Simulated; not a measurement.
# C2H8N2OSSi: molecular dynamics, part 3 of 3

Purpose: to follow the molecule's vibrations and see whether its bonds hold. The start is relaxed first. Runs: 40 steps of 3 fs at constant energy, with velocities drawn for 200 K; 47 steps of 0.5 fs at constant energy, with velocities drawn for 1500 K; 82 steps of 0.5 fs under a Nosé-Hoover thermostat at 700 K. SMILES of the start: NC1(O)NC[SiH2]S1.

UKS CAM-B3LYP/STO-3G. Earlier steps stand in the parts before.

### 10 Frames and traces

The trajectory, every 5 steps (energies from step 0):

```
time (fs)  T (K)  potential energy change (meV/atom)  conserved energy change (meV/atom)
      0.0    700                                 0.0                                0.00
      2.5    509                                21.8                                0.34
      5.0    422                                31.3                                0.13
      7.5    264                                49.3                                0.34
     10.0    295                                45.6                                0.14
     12.5    228                                53.3                                0.25
     15.0    230                                53.2                                0.23
     17.5    240                                52.2                                0.23
     20.0    268                                49.2                                0.25
     22.5    322                                43.2                                0.19
     25.0    362                                39.0                                0.22
     27.5    380                                37.3                                0.24
     30.0    374                                38.3                                0.22
     32.5    353                                41.1                                0.31
     35.0    463                                28.9                                0.15
     37.5    452                                30.8                                0.26
     40.0    424                                34.4                                0.18
     41.0    370                                40.7                                0.29
```

time (fs), T (K) and a bar:
```
      0.0        700 ##############################
      2.0        543 ####################
      3.5        483 #################
      5.5        377 ##########
      7.0        265 ###
      9.0        315 ######
     10.5        267 ###
     12.5        228 #
     14.5        242 ##
     16.0        213 
     18.0        255 ###
     19.5        270 ####
     21.5        293 #####
     23.0        330 #######
     25.0        362 #########
     26.5        383 ##########
     28.5        379 ##########
     30.5        369 ##########
     32.0        351 ########
     34.0        417 #############
     35.5        471 ################
     37.5        452 ###############
     39.0        453 ###############
     41.0        370 ##########
```

### 11 Positions and forces

Positions (Å) and forces (eV/Å):

```xyz
15
time_fs=6.0 T=328 dE=0.6292
N     1.675   -1.668    0.563   -0.897    0.448   -0.526
C     0.911   -0.385    0.185   -0.302   -1.327   -2.725
O     1.726    0.815    0.101   -1.880   -0.045    1.648
N    -0.261   -0.150    1.053    0.791    2.067    0.714
C    -1.117    1.006    0.466    0.386   -2.848    0.585
Si   -1.319    0.685   -1.386    0.563    0.251   -0.808
S     0.178   -0.808   -1.585    0.477    0.335    0.596
H     1.821   -1.552    1.611   -0.338   -0.690   -0.196
H     0.952   -2.478    0.369    1.309    1.445    0.919
H     2.523    0.498   -0.389    1.401   -0.781   -0.894
H    -0.760   -1.069    1.083   -0.667    0.109   -0.234
H    -2.004    0.909    1.069   -1.072    0.661    0.270
H    -0.587    1.928    0.682    0.136    0.470    0.087
H    -2.570    0.250   -1.977    0.017   -0.056    0.604
H    -1.011    1.917   -2.072    0.078   -0.040   -0.040
15
time_fs=11.5 T=222 dE=0.8109
N     1.663   -1.697    0.575    1.468    2.314    0.037
C     0.950   -0.380    0.192   -1.153   -1.010   -2.461
O     1.737    0.863    0.094    0.868   -2.066   -0.296
N    -0.260   -0.164    1.029   -0.108    1.010    1.543
C    -1.109    0.973    0.470   -1.101   -0.015    1.624
Si   -1.330    0.688   -1.397    1.270    0.520   -0.271
S     0.172   -0.807   -1.567    0.804    0.162    0.314
H     1.778   -1.750    1.616    0.291    0.803    0.421
H     0.944   -2.399    0.458   -1.630   -1.581   -0.887
H     2.537    0.524   -0.520   -1.356    0.555    1.117
H    -0.811   -1.073    0.988    0.219    0.578   -0.109
H    -2.063    1.011    1.096    1.198   -0.106   -0.923
H    -0.557    1.931    0.685   -0.431   -0.876   -0.407
H    -2.554    0.290   -2.037   -0.293   -0.178    0.450
H    -0.956    1.938   -2.016   -0.044   -0.110   -0.151
15
time_fs=17.5 T=240 dE=0.7825
N     1.657   -1.704    0.584   -0.719   -0.050   -0.252
C     0.959   -0.396    0.137   -1.343    0.654   -0.363
O     1.744    0.879    0.097   -0.724   -2.278    0.327
N    -0.255   -0.152    1.037    0.234   -0.296    1.331
C    -1.115    0.925    0.496    0.871    0.557   -2.554
Si   -1.329    0.696   -1.410    0.780    0.077    0.891
S     0.172   -0.804   -1.545    0.752   -0.228   -0.530
H     1.765   -1.748    1.655   -0.277    0.794   -0.824
H     0.849   -2.405    0.413    1.049    0.485    0.149
H     2.466    0.596   -0.572    0.144    0.139    0.076
H    -0.851   -1.000    0.861    0.244   -0.616    0.385
H    -2.017    1.085    1.016   -1.683   -0.410    1.305
H    -0.562    1.833    0.606    0.689    1.177    0.143
H    -2.607    0.285   -1.954    0.163   -0.017    0.201
H    -0.910    1.935   -2.009   -0.180    0.009   -0.284
15
time_fs=23.5 T=335 dE=0.6283
N     1.646   -1.694    0.580   -0.521    1.228   -1.970
C     0.935   -0.398    0.071   -0.168    0.418    1.534
O     1.736    0.850    0.106   -1.886   -1.189    1.363
N    -0.246   -0.148    1.074    0.773   -0.651   -0.387
C    -1.121    0.913    0.481   -0.577    2.033   -0.093
Si   -1.318    0.705   -1.415    0.446   -0.197    0.999
S     0.181   -0.803   -1.529    0.051   -0.424   -1.800
H     1.694   -1.516    1.610   -0.348   -0.505    0.541
H     0.888   -2.434    0.361    0.913    0.617    0.951
H     2.429    0.692   -0.586    1.171   -0.510   -1.152
H    -0.790   -1.038    0.868   -0.117   -0.077    0.568
H    -2.079    0.998    1.085    1.239   -0.040   -0.777
H    -0.519    1.858    0.557   -0.790   -0.529    0.509
H    -2.629    0.264   -1.813    0.052   -0.053   -0.222
H    -0.925    1.923   -2.087   -0.239   -0.121   -0.064
15
time_fs=29.5 T=376 dE=0.5694
N     1.638   -1.642    0.549    1.531    2.028    0.851
C     0.901   -0.394    0.044   -0.388   -1.232    1.858
O     1.711    0.792    0.123    1.079    0.279   -0.860
N    -0.220   -0.157    1.103    0.164    0.932   -1.419
C    -1.128    0.940    0.451    0.583   -0.654    1.674
Si   -1.302    0.711   -1.407   -0.075   -0.575    0.257
S     0.190   -0.807   -1.532   -0.576   -0.264   -2.421
H     1.548   -1.430    1.579    0.804   -0.162    0.316
H     1.008   -2.446    0.498   -1.380   -1.183   -0.827
H     2.433    0.704   -0.641   -1.219   -0.345    1.120
H    -0.751   -1.091    1.047   -0.115    0.718   -0.114
H    -2.028    0.897    1.073   -0.465    0.328   -0.405
H    -0.611    1.883    0.669   -0.061    0.099    0.072
H    -2.623    0.228   -1.730    0.126   -0.035   -0.195
H    -1.012    1.884   -2.193   -0.008    0.065    0.092
15
time_fs=35.0 T=463 dE=0.4342
N     1.646   -1.576    0.534    0.015   -2.639    1.917
C     0.860   -0.414    0.065   -0.446   -0.627    0.872
O     1.691    0.743    0.140    0.340    1.087   -0.208
N    -0.193   -0.142    1.103   -1.338    2.313   -0.588
C    -1.122    0.954    0.459    0.306   -0.540    1.707
Si   -1.287    0.712   -1.397   -0.013   -0.455   -0.298
S     0.193   -0.813   -1.557   -0.521   -0.001   -1.698
H     1.599   -1.421    1.603    0.642   -0.057   -0.901
H     1.006   -2.465    0.476    0.794    1.371   -0.432
H     2.341    0.592   -0.629    0.176   -0.088    0.011
H    -0.776   -1.014    1.190   -0.181   -0.270   -0.319
H    -2.090    0.891    0.963   -0.282   -0.207    0.037
H    -0.719    1.920    0.787    0.294    0.125   -0.387
H    -2.590    0.182   -1.712    0.036   -0.019   -0.006
H    -1.099    1.857   -2.261    0.178    0.007    0.294
15
time_fs=41.0 T=370 dE=0.6103
N     1.665   -1.542    0.545   -0.135   -1.561   -2.103
C     0.811   -0.449    0.109    1.623    1.217   -0.549
O     1.676    0.709    0.151   -0.956    1.289    0.421
N    -0.197   -0.084    1.093   -2.387   -0.060    1.318
C    -1.111    0.958    0.511   -1.768    1.294   -0.516
Si   -1.270    0.707   -1.388    0.135   -0.527    0.086
S     0.192   -0.820   -1.601   -0.157    0.164   -0.121
H     1.838   -1.425    1.545   -0.091   -0.260    1.401
H     1.075   -2.374    0.320    0.485   -0.867    0.891
H     2.284    0.457   -0.586    1.514   -0.116   -1.167
H    -0.812   -0.930    1.255    0.255    0.003    0.031
H    -2.194    0.833    0.836    1.582    0.070    0.488
H    -0.773    1.988    0.815   -0.246   -0.952   -0.353
H    -2.551    0.125   -1.697   -0.099    0.103    0.063
H    -1.137    1.846   -2.254    0.244    0.205    0.109
```

On run 3: Against a set 700 K the second half averages 385 K, going from 269 to 370 K over that half; 37 meV/atom has gone into potential energy, and a thermostat that acts over some 100 fs has not made it up in 41 fs. The conserved energy strays from its start by at most 0.38 meV/atom, 0.9 % of the mean kinetic energy, which is good for a step of 0.5 fs. No bond forms or breaks.

### 12 Outcome

The summary covers parts 1 to 3.

```
                                     quantity                                      value
                      relaxation of the start                    8 moves, 1.272 eV lower
                                run 1: length                           40 steps of 3 fs
      run 1: temperature, first and last step                            200 and 48823 K
              run 1: temperature, second half        mean 49181 K, from 48566 to 49919 K
         run 1: potential energy, second half  +1016 meV/atom from this run's first step
    run 1: largest change of the total energy                           6551.49 meV/atom
                run 1: bonds formed or broken                                          4
                                run 2: length                         47 steps of 0.5 fs
      run 2: temperature, first and last step                             1500 and 697 K
              run 2: temperature, second half              mean 626 K, from 458 to 755 K
         run 2: potential energy, second half    +98 meV/atom from this run's first step
    run 2: largest change of the total energy                              0.70 meV/atom
                run 2: bonds formed or broken                                          0
                                run 3: length                         82 steps of 0.5 fs
      run 3: temperature, first and last step                              700 and 370 K
              run 3: temperature, second half              mean 385 K, from 269 to 471 K
         run 3: potential energy, second half    +37 meV/atom from this run's first step
run 3: largest change of the conserved energy                              0.38 meV/atom
                run 3: bonds formed or broken                                          0
```

What this shows: Mean temperatures of the second halves: none that means anything (unstable run), 626 K, 385 K. Bonds changed in run 1 (an artefact of the unstable or too long step). 41 fs on 15 atoms is far too short and small for converged averages. The nuclei move classically, without zero-point motion, which matters most for hydrogen. The basis is very small, so the numbers are rough.

Wall time of the runs with 15 atoms in the input: CAM-B3LYP/STO-3G relaxation, 85 s; CAM-B3LYP/STO-3G dynamics (3 runs), 6.6 to 12 min each. They ran on one thread of Arm Neoverse V2. Launch command: `dft run input.yaml --threads 1 --pin off --max-ram 2048MiB --backend cpu --events-out ev --progress --plain --runs-dir out`. Each time covers all that its run computed. The hosts were shared with other jobs. The program was a development build.
